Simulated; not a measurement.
# MgSe3: a trial structure relaxed, part 2 of 2

Where does MgSe3 go from the start given, BiF3 (D0_3) type (Fm-3m, No. 225)?

DFT PBE, scalar-relativistic, plane waves, PAW. Earlier steps stand in the parts before.

### Step 4. Relaxing cell and atoms

Contents of input.yaml:

```yaml
crystal:
  lattice:
    - [0.0, 3.4532799598, 3.4532799598]
    - [3.4532799598, 0.0, 3.4532799598]
    - [3.4532799598, 3.4532799598, 0.0]
  atoms:
    - { symbol: Mg, position: [0.0, 0.0, 0.0] }
    - { symbol: Se, position: [0.5, 0.5, 0.5] }
    - { symbol: Se, position: [0.25, 0.25, 0.25] }
    - { symbol: Se, position: [0.75, 0.75, 0.75] }
basis:
  ecutwfc: 420
kpoints:
  mp_grid: { grid: [12, 12, 12] }
hamiltonian:
  xc: pbe
scf:
  occupations: { method: gaussian, width: 0.1 }
output:
  forces: true
  stress: true
  eigenvalues: true
relax:
  adjacent_minimum: "off"
  f_tol: 0.01
  max_steps: 80
  cell: { stress_tol: 0.05 }
```

Started as:

```bash
> dft run input.yaml --threads 1 --pin off --max-ram 2560MiB --backend cpu --events-out ev --progress --plain --runs-dir out
```

The program printed:

```text
Warning: RAYON_NUM_THREADS=1 ignored (pool sized by the plan → 1); use --threads N
Engine: dft, aarch64-unknown-linux-gnu
Pseudopotentials: kind: paw
Pseudopotential: Mg, paw, valence charge 10, recommended cutoff 420 eV (normal), Mg.paw
Pseudopotential: Se, paw, valence charge 16, recommended cutoff 420 eV (normal), Se.paw
Functional definition: PBE
  parameter kappa = 0.804
  parameter beta = 0.06672455060314922
  exchange = pbe_x(kappa = kappa, mu = beta*pi^2/3)
  correlation = pbe_c(beta = beta)
Crystal: 4 atoms, lattice volume = 82.362 Å³
Basis set: ecut = 420 eV, 1639 PW (Γ), exchange–correlation on 72×72×72 points (8 copies of the dense FFT grid, shifted against one another)
Bands: 35, of which v1, the nominal top of the filled ones, is band 29 counted from 1 (28 counted from 0)
Symmetry: 48 space group operations
Space group: Fm-3m (ITA 225), of the structure as read, at distance tolerance 4.4e-5 Å
k-points: 72 of 1728
Non-local potential: Mg, projectors of the file, l = 0: 3, l = 1: 2, l = 2: 1
Non-local potential: Se, projectors of the file, l = 0: 2, l = 1: 2, l = 2: 3, l = 3: 1
PAW form: soft (Blöchl's): semilocal exchange-correlation on the pseudo side does not see the compensation charge
PAW one-centre angular grid: Mg, 110 points (default); XC on 64 Gauss nodes
PAW one-centre angular grid: Se, 590 points (default); XC on 64 Gauss nodes
Initial density: superposition of atomic densities (neutral atoms: chi_scale 0, normalization atom), corrected by the library's trained network
Initial wavefunctions: pseudopotential atomic-orbital guess
Functional: x = pbe(κ = 0.804, μ = 0.2195149727645171), c = pbe(β = 0.06672455060314922)
SCF iter   1: F=—  HF=-18330.715690 eV  |F-HF|=—  |Δ(HF+E_count)|=         —  Δρ=1.70e-3  dr2=2.80e-3  ethr=1.77e-3  ⟨swp⟩=6.5  Hψ=9836  notcnv=0
preconditioner: auto → Kerker (q_TF=auto, 2.573 Å⁻¹)  [metal: Δε(μ)=0.005 eV  Ē_g=9.635 eV  σ=0.100 eV  W_gap=0.03  n_scr=26 (ndim 8)  ℏωp=18.3 eV  f_vac=0.000  D(μ)=2.80/eV (n_scr^D=14)]
SCF iter   2: F=—  HF=-18330.714918 eV  |F-HF|=—  |Δ(HF+E_count)|=   7.72e-4  Δρ=1.16e-3  dr2=1.71e-3  ethr=4.84e-6  ⟨swp⟩=2.0  Hψ=3676  notcnv=0
SCF iter   3: F=—  HF=-18330.714910 eV  |F-HF|=—  |Δ(HF+E_count)|=   8.85e-6  Δρ=3.06e-4  dr2=7.88e-5  ethr=2.95e-6  ⟨swp⟩=2.8  Hψ=4243  notcnv=0
SCF iter   4: F=—  HF=-18330.714801 eV  |F-HF|=—  |Δ(HF+E_count)|=   1.09e-4  Δρ=1.76e-4  dr2=3.04e-5  ethr=1.36e-7  ⟨swp⟩=2.0  Hψ=4553  notcnv=0
SCF iter   5: F=—  HF=-18330.714787 eV  |F-HF|=—  |Δ(HF+E_count)|=   1.40e-5  Δρ=7.47e-5  dr2=8.31e-6  ethr=5.25e-8  ⟨swp⟩=2.8  Hψ=4686  notcnv=0
SCF iter   6: F=—  HF=-18330.714784 eV  |F-HF|=—  |Δ(HF+E_count)|=   2.17e-6  Δρ=1.98e-5  dr2=5.78e-7  ethr=1.43e-8  ⟨swp⟩=2.0  Hψ=2902  notcnv=0
SCF iter   7: F=-18330.714784 eV  HF=-18330.714784 eV  |F-HF|=8.77e-8  |Δ(HF+E_count)|=   2.11e-7  Δρ=7.47e-6  dr2=6.49e-8  ethr=1.72e-10  ⟨swp⟩=5.4  Hψ=12240  notcnv=0
SCF 1 converged in 7 iterations: F = -18330.714784 eV  dr2 = 6.49e-8
relax step   1: F+E_penalty+E_count = -18330.71478419 eV  Δ(F+E_penalty+E_count) = +0.000e0 eV  max|allowed force component| = 1.373e-18 eV/Å  Δτ_max = 0.0000 Å  P = +0.485 GPa  Ω = 82.362 Å³  (7 SCF iters, dr2 threshold 1.00e-7 eV, accepted)
Crystal: 4 atoms, lattice volume = 83.306 Å³
Initial density: handed on by an earlier stage of this run
Initial wavefunctions: those handed on with the density
iter 1 solved again at ethr=1.19e-6 eV; its pass at ethr=3.10e-3 eV (dr2=6.91e-4 eV) is discarded
SCF iter   1: F=—  HF=-18330.715847 eV  |F-HF|=—  |Δ(HF+E_count)|=         —  Δρ=5.34e-4  dr2=6.85e-4  ethr=1.19e-6  ⟨swp⟩=2.0  Hψ=11261  notcnv=0
preconditioner: auto → Kerker (q_TF=auto, 2.569 Å⁻¹)  [metal: Δε(μ)=0.027 eV  Ē_g=9.592 eV  σ=0.100 eV  W_gap=0.15  n_scr=26 (ndim 8)  ℏωp=18.2 eV  f_vac=0.000  D(μ)=2.93/eV (n_scr^D=14)]
SCF iter   2: F=—  HF=-18330.715724 eV  |F-HF|=—  |Δ(HF+E_count)|=   1.23e-4  Δρ=3.62e-4  dr2=3.42e-4  ethr=1.18e-6  ⟨swp⟩=1.0  Hψ=2520  notcnv=0
SCF iter   3: F=—  HF=-18330.715609 eV  |F-HF|=—  |Δ(HF+E_count)|=   1.15e-4  Δρ=8.81e-5  dr2=1.41e-5  ethr=5.90e-7  ⟨swp⟩=2.0  Hψ=2982  notcnv=0
SCF iter   4: F=—  HF=-18330.715604 eV  |F-HF|=—  |Δ(HF+E_count)|=   4.72e-6  Δρ=4.08e-5  dr2=2.19e-6  ethr=2.44e-8  ⟨swp⟩=2.4  Hψ=3929  notcnv=0
iter 5 did not close the SCF: its close was put off for the readings that it lacked (scf_convergence_deferred on its scf_iter line)
SCF iter   5: F=-18330.715604 eV  HF=-18330.715604 eV  |F-HF|=1.46e-7  |Δ(HF+E_count)|=   4.22e-7  Δρ=1.23e-5  dr2=1.82e-7  ethr=3.77e-9  ⟨swp⟩=2.2  Hψ=4404  notcnv=0
SCF iter   6: F=-18330.715604 eV  HF=-18330.715604 eV  |F-HF|=1.77e-8  |Δ(HF+E_count)|=   7.78e-8  Δρ=4.41e-6  dr2=1.94e-8  ethr=3.13e-10  ⟨swp⟩=2.3  Hψ=9612  notcnv=0
SCF 2 converged in 6 iterations: F = -18330.715604 eV  dr2 = 1.94e-8
relax step   2: F+E_penalty+E_count = -18330.71560362 eV  Δ(F+E_penalty+E_count) = -8.194e-4 eV  max|allowed force component| = 2.747e-18 eV/Å  Δτ_max = 0.0000 Å  P = -0.183 GPa  Ω = 83.306 Å³  energy of the carried Pulay correction = -4.943e-5 eV  (6 SCF iters, dr2 threshold 4.00e-7 eV, accepted)
Crystal: 4 atoms, lattice volume = 83.045 Å³
iter 1 solved again at ethr=9.16e-8 eV; its pass at ethr=3.10e-3 eV (dr2=5.31e-5 eV) is discarded
SCF iter   1: F=—  HF=-18330.715793 eV  |F-HF|=—  |Δ(HF+E_count)|=         —  Δρ=1.47e-4  dr2=5.26e-5  ethr=9.16e-8  ⟨swp⟩=2.0  Hψ=10977  notcnv=0
preconditioner: auto → Kerker (q_TF=auto, 2.570 Å⁻¹)  [metal: Δε(μ)=0.027 eV  Ē_g=9.601 eV  σ=0.100 eV  W_gap=0.15  n_scr=26 (ndim 8)  ℏωp=18.2 eV  f_vac=0.000  D(μ)=2.89/eV (n_scr^D=14)]
SCF iter   2: F=—  HF=-18330.715778 eV  |F-HF|=—  |Δ(HF+E_count)|=   1.49e-5  Δρ=9.97e-5  dr2=2.61e-5  ethr=9.07e-8  ⟨swp⟩=1.0  Hψ=2520  notcnv=0
SCF iter   3: F=—  HF=-18330.715770 eV  |F-HF|=—  |Δ(HF+E_count)|=   8.31e-6  Δρ=2.43e-5  dr2=1.10e-6  ethr=4.50e-8  ⟨swp⟩=2.0  Hψ=2973  notcnv=0
SCF iter   4: F=—  HF=-18330.715769 eV  |F-HF|=—  |Δ(HF+E_count)|=   3.74e-7  Δρ=1.19e-5  dr2=1.85e-7  ethr=1.89e-9  ⟨swp⟩=2.8  Hψ=4586  notcnv=0
iter 5 did not close the SCF: its close was put off for the readings that it lacked (scf_convergence_deferred on its scf_iter line)
SCF iter   5: F=-18330.715769 eV  HF=-18330.715769 eV  |F-HF|=1.08e-8  |Δ(HF+E_count)|=   3.89e-8  Δρ=3.95e-6  dr2=1.97e-8  ethr=3.20e-10  ⟨swp⟩=2.4  Hψ=4552  notcnv=0
SCF iter   6: F=-18330.715769 eV  HF=-18330.715769 eV  |F-HF|=1.18e-9  |Δ(HF+E_count)|=   5.47e-9  Δρ=1.20e-6  dr2=1.43e-9  ethr=3.39e-11  ⟨swp⟩=2.0  Hψ=8698  notcnv=0
SCF 3 converged in 6 iterations: F = -18330.715769 eV  dr2 = 1.43e-9
relax step   3: F+E_penalty+E_count = -18330.71576941 eV  Δ(F+E_penalty+E_count) = -1.658e-4 eV  max|allowed force component| = 7.951e-18 eV/Å  Δτ_max = 0.0000 Å  P = -0.003 GPa  Ω = 83.045 Å³  energy of the carried Pulay correction = -3.581e-5 eV  (6 SCF iters, dr2 threshold 8.41e-8 eV, accepted)
Initial wavefunctions: pseudopotential atomic-orbital guess (no wavefunctions were taken with the density)
iter 1 solved again at ethr=5.67e-8 eV; its pass at ethr=3.10e-3 eV (dr2=3.29e-5 eV) is discarded
SCF iter   1: F=—  HF=-18330.715812 eV  |F-HF|=—  |Δ(HF+E_count)|=         —  Δρ=3.32e-6  dr2=3.14e-9  ethr=5.67e-8  ⟨swp⟩=3.0  Hψ=15699  notcnv=0
eigensolver tolerance schedule: the retry pair's looser diagonalisation over-reported the residual by 10460.56 of it (diagonalisation noise at 0.24 of the residual, at the tolerance the schedule requests for it); recorded, not acted on — ethr = c·dr2/N_el stays at c = 1.0e-1
preconditioner: auto → Kerker (q_TF=auto, 2.570 Å⁻¹)  [metal: Δε(μ)=0.026 eV  Ē_g=9.603 eV  σ=0.100 eV  W_gap=0.15  n_scr=26 (ndim 8)  ℏωp=18.2 eV  f_vac=0.000  D(μ)=2.90/eV (n_scr^D=14)]
SCF iter   2: F=—  HF=-18330.715805 eV  |F-HF|=—  |Δ(HF+E_count)|=   6.50e-6  Δρ=2.06e-6  dr2=1.36e-9  ethr=5.42e-12  ⟨swp⟩=3.0  Hψ=6537  notcnv=0
SCF iter   3: F=—  HF=-18330.715805 eV  |F-HF|=—  |Δ(HF+E_count)|=   1.04e-9  Δρ=7.60e-7  dr2=3.47e-10  ethr=2.34e-12  ⟨swp⟩=2.0  Hψ=4617  notcnv=0
SCF iter   4: F=—  HF=-18330.715805 eV  |F-HF|=—  |Δ(HF+E_count)|=  4.00e-11  Δρ=3.16e-7  dr2=7.45e-11  ethr=1.00e-12  ⟨swp⟩=2.4  Hψ=4043  notcnv=0
iter 5 did not close the SCF: its close was put off for the readings that it lacked (scf_convergence_deferred on its scf_iter line)
SCF iter   5: F=-18330.715805 eV  HF=-18330.715805 eV  |F-HF|=3.64e-12  |Δ(HF+E_count)|=  1.82e-11  Δρ=7.50e-8  dr2=7.40e-12  ethr=1.00e-12  ⟨swp⟩=1.0  Hψ=2520  notcnv=0
iter 6 did not close the SCF: its close was put off for the readings that it lacked (scf_convergence_deferred on its scf_iter line)
SCF iter   6: F=-18330.715805 eV  HF=-18330.715805 eV  |F-HF|=3.64e-12  |Δ(HF+E_count)|=  3.64e-12  Δρ=2.78e-8  dr2=1.05e-12  ethr=1.00e-12  ⟨swp⟩=1.0  Hψ=2520  notcnv=0
iter 7 did not close the SCF: its close was put off for the readings that it lacked (scf_convergence_deferred on its scf_iter line)
SCF iter   7: F=-18330.715805 eV  HF=-18330.715805 eV  |F-HF|=7.28e-12  |Δ(HF+E_count)|=  3.64e-12  Δρ=1.19e-8  dr2=2.55e-13  ethr=1.00e-12  ⟨swp⟩=1.0  Hψ=2520  notcnv=0
iter 8 did not close the SCF: its close was put off for the readings that it lacked (scf_convergence_deferred on its scf_iter line)
SCF iter   8: F=-18330.715805 eV  HF=-18330.715805 eV  |F-HF|=1.09e-11  |Δ(HF+E_count)|=  3.64e-12  Δρ=2.76e-9  dr2=1.50e-14  ethr=1.00e-12  ⟨swp⟩=1.0  Hψ=2520  notcnv=0
SCF iter   9: F=-18330.715805 eV  HF=-18330.715805 eV  |F-HF|=3.64e-12  |Δ(HF+E_count)|=  7.28e-12  Δρ=1.11e-9  dr2=2.48e-15  ethr=1.00e-12  ⟨swp⟩=2.0  Hψ=5999  notcnv=0
SCF 4 converged in 9 iterations: F = -18330.715805 eV  dr2 = 2.48e-15
relax step   4: F+E_penalty+E_count = -18330.71580500 eV  Δ(F+E_penalty+E_count) = -3.559e-5 eV  max|allowed force component| = 6.794e-18 eV/Å  Δτ_max = 0.0000 Å  P = -0.003 GPa  Ω = 83.045 Å³  stress off target by 2.92e-3 GPa  SCF on the basis re-selected at this cell (its energy is not comparable with the rows above)  (9 SCF iters)
basis re-selected at this cell: Δ(F+E_penalty+E_count) = -3.559e-5 eV, ΔP = -0.000 GPa vs the last step (what re-selecting the basis moved, of the pressure what is left beyond the Pulay correction that the steps carried, after the strain that the cell walked since its last selection, with what the two solves' SCF thresholds leave and, on support functions, any second-order correction that the steps lacked; it is no measure of the basis error at this ecutwfc). This SCF's stress stands 2.92e-3 GPa from its target on what of the cell is left free (relax.cell.stress_tol is 5.00e-2 GPa) and its largest allowed force component is 6.79e-18 eV/Å (relax.f_tol is 1.00e-2 eV/Å): within both
SCF converged after 9 iterations
Free energy (F): -18330.715805 eV
Harris-Foulkes:  -18330.715805 eV  (|F-HF|=3.64e-12)
Internal energy: -18330.701323 eV  (E = F + TS)
E sigma→0 (E₀):  -18330.708564 eV
Entropy (-TS):   -0.014482 eV (-3.620 meV/atom)
Fermi energy:    9.629381 eV
--- Per-component energies (eV) ---
  E_band       = -1411.333052
  E_kinetic    = 427.768974
  E_local      = -8024.359055  (includes V_loc(G=0)·N_el)
  E_nonlocal   = -1688.249852
  E_hartree    = 3790.467900
  E_xc         = -340.094750
  E_vxc        = -330.037481  (∫ρ·V_xc dr)
  E_paw        = -6029.180233  (= ΣΔE_a)
  E_vpaw       = 622.610293  (= ΣTr[D̂ρ^β])
  E_aug_tail   = -0.001731  (compensation charges beyond the density's cutoff)
  E_ewald      = -6467.052577
  E_smearing   = -0.014482  (= −TS)
  E_closure    = -0.000000  (closes the sum)
  Σ components = -18330.715805   (vs F -18330.715805, Δ=0.00e0)
--- Forces (eV/Å), atoms counted from 1 ---
  atom   1  Mg    -0.00000000     0.00000000     0.00000000
  atom   2  Se    -0.00000000     0.00000000    -0.00000000
  atom   3  Se    -0.00000000     0.00000000     0.00000000
  atom   4  Se    -0.00000000    -0.00000000     0.00000000
  max |Σ_I F_I| component: 2.02e-18 eV/Å
--- Stress (GPa, compression-positive) ---
       -0.002923      -0.000000      -0.000000
       -0.000000      -0.002923      -0.000000
       -0.000000      -0.000000      -0.002923
  P = ⅓ Tr σ = -0.0029 GPa (-0.029 kbar)
--- Band table (eV; the first three rows and the last of 72) ---
  k-point 0: bands = ["-66.7450", "-38.9620", "-38.9620", "-38.9600", "-38.9600", "-38.9600", "-38.1096", "-38.1096", "-38.1088", "-38.1088", "-38.1088", "-38.1078", "-38.1078", "-38.1078", "-38.1065", "-38.1065", "-33.4988", "-33.4988", "-33.4988", "-5.5576", "-2.0359", "-1.3357", "6.1802", "6.1802", "6.1802", "6.2189", "6.2189", "6.2189", "9.1512", "9.1512", "9.1512", "11.2878", "13.9364", "13.9364", "16.6744"]
  k-point 1: bands = ["-66.7450", "-38.9620", "-38.9620", "-38.9600", "-38.9600", "-38.9600", "-38.1096", "-38.1096", "-38.1088", "-38.1088", "-38.1087", "-38.1078", "-38.1078", "-38.1078", "-38.1066", "-38.1066", "-33.4988", "-33.4988", "-33.4988", "-5.5118", "-2.0767", "-1.3990", "5.6534", "5.8871", "5.8871", "6.5099", "6.5099", "6.9109", "8.9561", "9.1403", "9.1403", "11.6770", "14.1239", "14.1239", "16.3227"]
  k-point 2: bands = ["-66.7450", "-38.9620", "-38.9620", "-38.9600", "-38.9600", "-38.9600", "-38.1094", "-38.1094", "-38.1087", "-38.1087", "-38.1087", "-38.1079", "-38.1078", "-38.1078", "-38.1067", "-38.1067", "-33.4988", "-33.4988", "-33.4988", "-5.3766", "-2.2021", "-1.5695", "5.3238", "5.6155", "5.6155", "6.7443", "6.7443", "7.5667", "8.8008", "9.1750", "9.1750", "12.4835", "14.5999", "14.5999", "15.6063"]
  k-point 71: bands = ["-66.7450", "-38.9620", "-38.9620", "-38.9600", "-38.9600", "-38.9600", "-38.1090", "-38.1090", "-38.1086", "-38.1085", "-38.1082", "-38.1082", "-38.1080", "-38.1080", "-38.1072", "-38.1072", "-33.4989", "-33.4989", "-33.4989", "-3.6814", "-3.1711", "-3.1711", "3.3567", "5.5031", "5.5031", "6.2874", "8.7515", "9.4940", "9.5248", "10.1965", "10.1965", "13.4938", "15.1566", "15.7605", "15.7605"]
--- Relaxed structure (3 steps of the walk, 3 accepted, 1 SCFs on fresh bases) ---
  F+E_penalty+E_count = -18330.71580500 eV   max|allowed force component| = 6.794e-18 eV/Å   (the final SCF, on the basis selected at the relaxed cell)
  cell:  # Å, volume = 83.0448 Å³
    - [-4.331066227961251e-34, 3.4628001810536055, 3.4628001810536055]
    - [3.4628001810536055, -5.477524935362759e-34, 3.4628001810536055]
    - [3.4628001810536055, 3.4628001810536055, 1.6559959106910665e-34]
  atoms:
    - { symbol: Mg, position: [2.131711746856633e-34, -9.679196038050046e-35, -1.797121851447408e-34] }
    - { symbol: Se, position: [0.49999999999999994, 0.49999999999999994, 0.49999999999999994] }
    - { symbol: Se, position: [0.24999999999999997, 0.24999999999999997, 0.24999999999999997] }
    - { symbol: Se, position: [0.7499999999999999, 0.7499999999999999, 0.7499999999999999] }
```

It took 46 s on 1 thread of Arm Neoverse V2, shared host; peak memory 0.45 GiB.

The steps of the relaxation:

| step | E - E(step 1) (eV/cell) | largest force component (eV/Å) | pressure (GPa) | volume (Å³) |
| --- | --- | --- | --- | --- |
| 1 | 0.0000 | 0.0000 | 0.48 | 82.36 |
| 2 | -0.0008 | 0.0000 | -0.18 | 83.31 |
| 3 | -0.0010 | 0.0000 | 0.00 | 83.04 |
| 4 | -0.0010 | 0.0000 | 0.00 | 83.04 |

Step 1 is the start. Step 4 repeats the geometry before it on a plane-wave basis chosen anew for that cell, so its energy need not be comparable with the rows above.

Lengths and angles in the start's conventional setting:

|  | before | after | change |
| --- | --- | --- | --- |
| a (Å) | 6.907 | 6.926 | +0.3 % |
| b (Å) | 6.907 | 6.926 | +0.3 % |
| c (Å) | 6.907 | 6.926 | +0.3 % |
| volume (Å³/atom) | 20.59 | 20.76 | +0.8 % |
| shortest distance (Å) | 2.991 | 2.999 | +0.3 % |
| space group (0.01 Å) | Fm-3m | Fm-3m | same |

The run keeps the 48 symmetry operations of the start, so it could not have lowered the symmetry.

### Step 5. Results

This closing draws on all 2 parts. Changes of volume or cell count from the first structure of part 1.

Formation energies count from the elements, computed with the same settings in runs not shown here.

```
                          quantity                                                                      value
               cell (conventional)  a = 6.926 Å, b = 6.926 Å, c = 6.926 Å, α = 90.00°, β = 90.00°, γ = 90.00°
                       space group                                                            Fm-3m (No. 225)
                            volume                                                              20.76 Å³/atom
                   gap on the mesh                                                               none (metal)
formation energy from the elements                                                             +0.083 eV/atom
```

In words: The space group stayed Fm-3m, and from the first guess the volume went from 27.71 to 20.76 Å³/atom. The formation energy of +0.08 eV/atom is positive, so the elements lie lower than this structure; another structure of the compound can lie lower. The final runs have no spin polarisation, so no magnetic state was tried and one may lie lower.
